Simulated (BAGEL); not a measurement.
**One shape, several levels: triplet Al2H6O2**

Aim: a comparison of 5 runs (UHF/STO-3G, UHF/3-21G, ROHF/6-31G*, ROHF/def2-SVP, UHF/def2-SVP) of triplet Al2H6O2. 

The calculation is run with BAGEL 1.2.2.

### Step 1. The system as given

The species is Al2H6O2 (10 atoms), meant as a triplet with charge 0. As SMILES of the parent species, `[OH+]1[AlH2-][OH+][AlH2-]1`. Geometry: a GFN2-xTB relaxation, a rough one for these elements and not checked as a minimum. That shape belongs to the parent species and isn't relaxed for this state.

Bond lengths: O1–Al2 1.838 Å, Al2–O3 1.836 Å, O1–Al4 1.836 Å, O3–Al4 1.838 Å, O1–H5 0.957 Å, Al2–H6 1.538 Å, Al2–H7 1.538 Å, O3–H8 0.957 Å, Al4–H9 1.538 Å, Al4–H10 1.538 Å. Some angles: O1–Al2–O3 82.8°, Al2–O1–Al4 97.2°, Al2–O3–Al4 97.2°, O1–Al4–O3 82.8°, O1–Al2–H6 110.0°, O1–Al2–H7 110.2°, O3–Al2–H6 110.2°, O3–Al2–H7 110.1°, Al2–O1–H5 131.3°, Al4–O1–H5 131.5°.

### Step 2. A single-point energy at UHF/STO-3G (density fitting with qzvpp-jkfit) (run 1)

The input, input.json:

```json
{ "bagel": [

{
  "title": "molecule",
  "basis": "sto-3g",
  "df_basis": "qzvpp-jkfit",
  "angstrom": true,
  "geometry": [
    { "atom": "O", "xyz": [      -1.076710,       0.440900,      -0.351400 ] },
    { "atom": "Al", "xyz": [      -0.608230,      -0.650350,       1.051430 ] },
    { "atom": "O", "xyz": [       1.076820,      -0.438400,       0.352780 ] },
    { "atom": "Al", "xyz": [       0.607800,       0.649950,      -1.052130 ] },
    { "atom": "H", "xyz": [      -1.925330,       0.785010,      -0.627960 ] },
    { "atom": "H", "xyz": [      -1.112080,      -2.080860,       0.795970 ] },
    { "atom": "H", "xyz": [      -0.728470,       0.113980,       2.380490 ] },
    { "atom": "H", "xyz": [       1.926010,      -0.781210,       0.629740 ] },
    { "atom": "H", "xyz": [       1.113600,       2.080480,      -0.800860 ] },
    { "atom": "H", "xyz": [       0.726610,      -0.119490,      -2.378070 ] }
  ]
},

{ "title": "uhf", "nopen": 2 },

{ "title": "print", "file": "orbitals.molden", "orbitals": true }

]}
```

Launch:

```console
$ BAGEL_NUM_THREADS=1 BAGEL input.json > input.out
```

The program printed:

```text
* using 1 threads per process

  ===============================================================
  ===============================================================

  *** Geometry ***

  { "atom" : "O", "xyz" : [     -2.034687,      0.833180,     -0.664050 ] },
  { "atom" : "Al", "xyz" : [     -1.149388,     -1.228983,      1.986915 ] },
  { "atom" : "O", "xyz" : [      2.034895,     -0.828456,      0.666658 ] },
  { "atom" : "Al", "xyz" : [      1.148576,      1.228227,     -1.988238 ] },
  { "atom" : "H", "xyz" : [     -3.638346,      1.483454,     -1.186672 ] },
  { "atom" : "H", "xyz" : [     -2.101527,     -3.932256,      1.504165 ] },
  { "atom" : "H", "xyz" : [     -1.376609,      0.215391,      4.498474 ] },
  { "atom" : "H", "xyz" : [      3.639631,     -1.476273,      1.190036 ] },
  { "atom" : "H", "xyz" : [      2.104399,      3.931537,     -1.513406 ] },
  { "atom" : "H", "xyz" : [      1.373094,     -0.225803,     -4.493901 ] },

  Number of auxiliary basis functions:      518

  Since a DF basis is specified, we compute 2- and 3-index integrals:
    o Being stored without compression. Storage requirement is 0.005 GB

  Number of basis functions:       34
  Number of electrons      :       48

    * METHOD: MOLECULE                             0.17

  *** Open-shell HF ***

  === Nuclear Repulsion ===
   228.0237051127

      * DIIS with orbital gradients will be used.

  === UHF iteration (sto-3g) ===
      0       -628.84079533          0.02699778           0.05
      1       -628.91252831          0.01003247           0.05
      2       -628.92642774          0.00486489           0.05
      3       -628.93001620          0.00121343           0.05
      4       -628.93220644          0.00099391           0.04
      5       -628.93448103          0.00075329           0.05
[... 24 lines of this table left out ...]
     30       -628.93602394          0.00000001           0.05
     31       -628.93602394          0.00000001           0.05
    * SCF iteration converged.

    * S^2 (UHF) is 2.0294

    * Permanent dipole moment:
           (   -0.000221,     0.000765,    -0.001166) a.u.

    * METHOD: UHF                                  1.60

    * METHOD: PRINT                                0.00

  ===============================================================
```

Wall time 1.9 s (1 thread of Arm Neoverse V2, shared host).

### Step 3. A single-point energy at UHF/3-21G (density fitting with qzvpp-jkfit) (run 2)

The input, input.json:

```json
{ "bagel": [

{
  "title": "molecule",
  "basis": "3-21g",
  "df_basis": "qzvpp-jkfit",
  "angstrom": true,
  "geometry": [
    { "atom": "O", "xyz": [   -1.076710,    0.440900,   -0.351400 ] },
    { "atom": "Al", "xyz": [   -0.608230,   -0.650350,    1.051430 ] },
    { "atom": "O", "xyz": [    1.076820,   -0.438400,    0.352780 ] },
    { "atom": "Al", "xyz": [    0.607800,    0.649950,   -1.052130 ] },
    { "atom": "H", "xyz": [   -1.925330,    0.785010,   -0.627960 ] },
    { "atom": "H", "xyz": [   -1.112080,   -2.080860,    0.795970 ] },
    { "atom": "H", "xyz": [   -0.728470,    0.113980,    2.380490 ] },
    { "atom": "H", "xyz": [    1.926010,   -0.781210,    0.629740 ] },
    { "atom": "H", "xyz": [    1.113600,    2.080480,   -0.800860 ] },
    { "atom": "H", "xyz": [    0.726610,   -0.119490,   -2.378070 ] }
  ]
},
{ "title": "uhf", "charge": 0, "nopen": 2 },
{ "title": "print", "file": "orbitals.molden", "orbitals": true }

]}
```

Launch:

```console
$ BAGEL_NUM_THREADS=1 BAGEL input.json > input.out
```

The program printed:

```text
* using 1 threads per process

  ===============================================================
  ===============================================================

  *** Geometry ***

  { "atom" : "O", "xyz" : [     -2.034687,      0.833180,     -0.664050 ] },
  { "atom" : "Al", "xyz" : [     -1.149388,     -1.228983,      1.986915 ] },
  { "atom" : "O", "xyz" : [      2.034895,     -0.828456,      0.666658 ] },
  { "atom" : "Al", "xyz" : [      1.148576,      1.228227,     -1.988238 ] },
  { "atom" : "H", "xyz" : [     -3.638346,      1.483454,     -1.186672 ] },
  { "atom" : "H", "xyz" : [     -2.101527,     -3.932256,      1.504165 ] },
  { "atom" : "H", "xyz" : [     -1.376609,      0.215391,      4.498474 ] },
  { "atom" : "H", "xyz" : [      3.639631,     -1.476273,      1.190036 ] },
  { "atom" : "H", "xyz" : [      2.104399,      3.931537,     -1.513406 ] },
  { "atom" : "H", "xyz" : [      1.373094,     -0.225803,     -4.493901 ] },

  Number of auxiliary basis functions:      518

  Since a DF basis is specified, we compute 2- and 3-index integrals:
    o Being stored without compression. Storage requirement is 0.013 GB

  Number of basis functions:       56
  Number of electrons      :       48

    * METHOD: MOLECULE                             0.18

  *** Open-shell HF ***

  === Nuclear Repulsion ===
   228.0237051127

      * DIIS with orbital gradients will be used.

  === UHF iteration (3-21g) ===
      0       -633.23452266          0.05985643           0.09
      1       -633.37001028          0.04118186           0.09
      2       -633.41902264          0.02713360           0.09
      3       -633.45353253          0.00093569           0.09
      4       -633.45416864          0.00035462           0.09
      5       -633.45435910          0.00036929           0.09
[... 33 lines of this table left out ...]
     39       -633.45431541          0.00000001           0.09
     40       -633.45431541          0.00000001           0.09
    * SCF iteration converged.

    * S^2 (UHF) is 2.0348

    * Permanent dipole moment:
           (   -0.001176,     0.002399,    -0.002199) a.u.

    * METHOD: UHF                                  3.71

    * METHOD: PRINT                                0.01

  ===============================================================
```

It took 4.2 s on 1 thread of Arm Neoverse V2, shared host; peak memory 0.094 GiB.

### Step 4. A single-point energy at ROHF/6-31G(d) (density fitting with qzvpp-jkfit, spherical functions) (run 3)

The input, hf.json:

```json
{ "bagel" : [

{
  "title" : "molecule",
  "basis" : "6-31gs.json",
  "df_basis" : "qzvpp-jkfit",
  "angstrom" : true,
  "geometry" : [
    { "atom" : "O", "xyz" : [      -1.076710,       0.440900,      -0.351400 ] },
    { "atom" : "Al", "xyz" : [      -0.608230,      -0.650350,       1.051430 ] },
    { "atom" : "O", "xyz" : [       1.076820,      -0.438400,       0.352780 ] },
    { "atom" : "Al", "xyz" : [       0.607800,       0.649950,      -1.052130 ] },
    { "atom" : "H", "xyz" : [      -1.925330,       0.785010,      -0.627960 ] },
    { "atom" : "H", "xyz" : [      -1.112080,      -2.080860,       0.795970 ] },
    { "atom" : "H", "xyz" : [      -0.728470,       0.113980,       2.380490 ] },
    { "atom" : "H", "xyz" : [       1.926010,      -0.781210,       0.629740 ] },
    { "atom" : "H", "xyz" : [       1.113600,       2.080480,      -0.800860 ] },
    { "atom" : "H", "xyz" : [       0.726610,      -0.119490,      -2.378070 ] }
  ]
},

{
  "title" : "rohf",
  "nopen" : 2
},

{
  "title" : "print",
  "file" : "orbitals.molden",
  "orbitals" : true
}

]}
```

The basis set 6-31G* is read from a file made from the Basis Set Exchange's data (not shown).

Launch:

```console
$ BAGEL_NUM_THREADS=1 BAGEL hf.json > hf.out
```

The program printed:

```text
* using 1 threads per process

  ===============================================================
  ===============================================================

  *** Geometry ***

  { "atom" : "O", "xyz" : [     -2.034687,      0.833180,     -0.664050 ] },
  { "atom" : "Al", "xyz" : [     -1.149388,     -1.228983,      1.986915 ] },
  { "atom" : "O", "xyz" : [      2.034895,     -0.828456,      0.666658 ] },
  { "atom" : "Al", "xyz" : [      1.148576,      1.228227,     -1.988238 ] },
  { "atom" : "H", "xyz" : [     -3.638346,      1.483454,     -1.186672 ] },
  { "atom" : "H", "xyz" : [     -2.101527,     -3.932256,      1.504165 ] },
  { "atom" : "H", "xyz" : [     -1.376609,      0.215391,      4.498474 ] },
  { "atom" : "H", "xyz" : [      3.639631,     -1.476273,      1.190036 ] },
  { "atom" : "H", "xyz" : [      2.104399,      3.931537,     -1.513406 ] },
  { "atom" : "H", "xyz" : [      1.373094,     -0.225803,     -4.493901 ] },

  Number of auxiliary basis functions:      518

  Since a DF basis is specified, we compute 2- and 3-index integrals:
    o Being stored without compression. Storage requirement is 0.024 GB

  Number of basis functions:       76
  Number of electrons      :       48

    * METHOD: MOLECULE                             0.24

  *** Open-shell HF ***

  === Nuclear Repulsion ===
   228.0237051127

      * DIIS with orbital gradients will be used.

  === ROHF iteration (6-31gs.json) ===
      0       -636.53255345          0.05476827           0.12
      1       -636.70048016          0.04216250           0.13
      2       -636.78538608          0.02922460           0.12
      3       -636.86768702          0.00139238           0.13
      4       -636.87017638          0.00139734           0.12
      5       -636.87051332          0.00143953           0.13
[... 34 lines of this table left out ...]
     40       -636.86718100          0.00000001           0.13
     41       -636.86718100          0.00000001           0.13
    * SCF iteration converged.

    * S^2 (ROHF) is 2.0000

    * Permanent dipole moment:
           (   -0.001146,     0.003004,    -0.001575) a.u.

    * METHOD: ROHF                                 5.52

    * METHOD: PRINT                                0.01

  ===============================================================
```

It took 6 s on 1 thread of Arm Neoverse V2, shared host; peak memory 0.12 GiB.

Run 4 isn't shown in full; the table further down has it.

### Step 5. A single-point energy at UHF/def2-SVP (density fitting with qzvpp-jkfit) (run 5)

The input, job.json:

```json
{ "bagel": [

{
  "title": "molecule",
  "basis": "svp",
  "df_basis": "qzvpp-jkfit",
  "angstrom": "true",
  "geometry": [
    { "atom": "O", "xyz": [      -1.076710,       0.440900,      -0.351400 ] },
    { "atom": "Al", "xyz": [      -0.608230,      -0.650350,       1.051430 ] },
    { "atom": "O", "xyz": [       1.076820,      -0.438400,       0.352780 ] },
    { "atom": "Al", "xyz": [       0.607800,       0.649950,      -1.052130 ] },
    { "atom": "H", "xyz": [      -1.925330,       0.785010,      -0.627960 ] },
    { "atom": "H", "xyz": [      -1.112080,      -2.080860,       0.795970 ] },
    { "atom": "H", "xyz": [      -0.728470,       0.113980,       2.380490 ] },
    { "atom": "H", "xyz": [       1.926010,      -0.781210,       0.629740 ] },
    { "atom": "H", "xyz": [       1.113600,       2.080480,      -0.800860 ] },
    { "atom": "H", "xyz": [       0.726610,      -0.119490,      -2.378070 ] }
  ]
},

{ "title": "uhf", "nopen": 2 },

{ "title": "print", "file": "orbitals.molden", "orbitals": "true" }

]}
```

Launch:

```console
$ BAGEL_NUM_THREADS=1 BAGEL job.json > job.out
```

The program printed:

```text
* using 1 threads per process

  ===============================================================
  ===============================================================

  *** Geometry ***

  { "atom" : "O", "xyz" : [     -2.034687,      0.833180,     -0.664050 ] },
  { "atom" : "Al", "xyz" : [     -1.149388,     -1.228983,      1.986915 ] },
  { "atom" : "O", "xyz" : [      2.034895,     -0.828456,      0.666658 ] },
  { "atom" : "Al", "xyz" : [      1.148576,      1.228227,     -1.988238 ] },
  { "atom" : "H", "xyz" : [     -3.638346,      1.483454,     -1.186672 ] },
  { "atom" : "H", "xyz" : [     -2.101527,     -3.932256,      1.504165 ] },
  { "atom" : "H", "xyz" : [     -1.376609,      0.215391,      4.498474 ] },
  { "atom" : "H", "xyz" : [      3.639631,     -1.476273,      1.190036 ] },
  { "atom" : "H", "xyz" : [      2.104399,      3.931537,     -1.513406 ] },
  { "atom" : "H", "xyz" : [      1.373094,     -0.225803,     -4.493901 ] },

  Number of auxiliary basis functions:      518

  Since a DF basis is specified, we compute 2- and 3-index integrals:
    o Being stored without compression. Storage requirement is 0.037 GB

  Number of basis functions:       94
  Number of electrons      :       48

    * METHOD: MOLECULE                             0.24

  *** Open-shell HF ***

  === Nuclear Repulsion ===
   228.0237051127

      * DIIS with orbital gradients will be used.

  === UHF iteration (svp) ===
      0       -636.34507695          0.04148876           0.16
      1       -636.50278568          0.03228098           0.17
      2       -636.57637908          0.02193525           0.17
      3       -636.64283262          0.00090966           0.17
      4       -636.64408616          0.00054409           0.17
      5       -636.64488645          0.00071362           0.17
[... 38 lines of this table left out ...]
     44       -636.64393943          0.00000001           0.17
     45       -636.64393943          0.00000001           0.17
    * SCF iteration converged.

    * S^2 (UHF) is 2.0315

    * Permanent dipole moment:
           (   -0.003225,     0.003961,    -0.002484) a.u.

    * METHOD: UHF                                  7.89

    * METHOD: PRINT                                0.01

  ===============================================================
```

Wall time 8.4 s (1 thread of Arm Neoverse V2, shared host); peak memory 0.14 GiB.

### Step 6. All runs side by side

| run | level | energy (Eh) | dipole moment (D) | ⟨S²⟩ | wall time |
| --- | --- | --- | --- | --- | --- |
| 1 | UHF/STO-3G (density fitting with qzvpp-jkfit) | -628.936024 | 0.00 | 2.029 | 1.9 s |
| 2 | UHF/3-21G (density fitting with qzvpp-jkfit) | -633.454315 | 0.01 | 2.035 | 4.2 s |
| 3 | ROHF/6-31G* (density fitting with qzvpp-jkfit, spherical functions) | -636.867181 | 0.01 | 2.000 | 6 s |
| 4 | ROHF/def2-SVP (density fitting with qzvpp-jkfit) | -636.637297 | 0.01 | 2.000 | 9.3 s |
| 5 | UHF/def2-SVP (density fitting with qzvpp-jkfit) | -636.643939 | 0.01 | 2.031 | 8.4 s |

### Step 7. What came out

| quantity | value |
| --- | --- |
| run 5: total energy | -636.64394 Eh |
| run 5: dipole moment | 0.01 D |
| run 5: ⟨S²⟩ | 2.031 |

In words: In run 1 the basis is minimal, so dipoles, gaps and forces are rough. All runs together took 30 s, the longest 9.3 s.
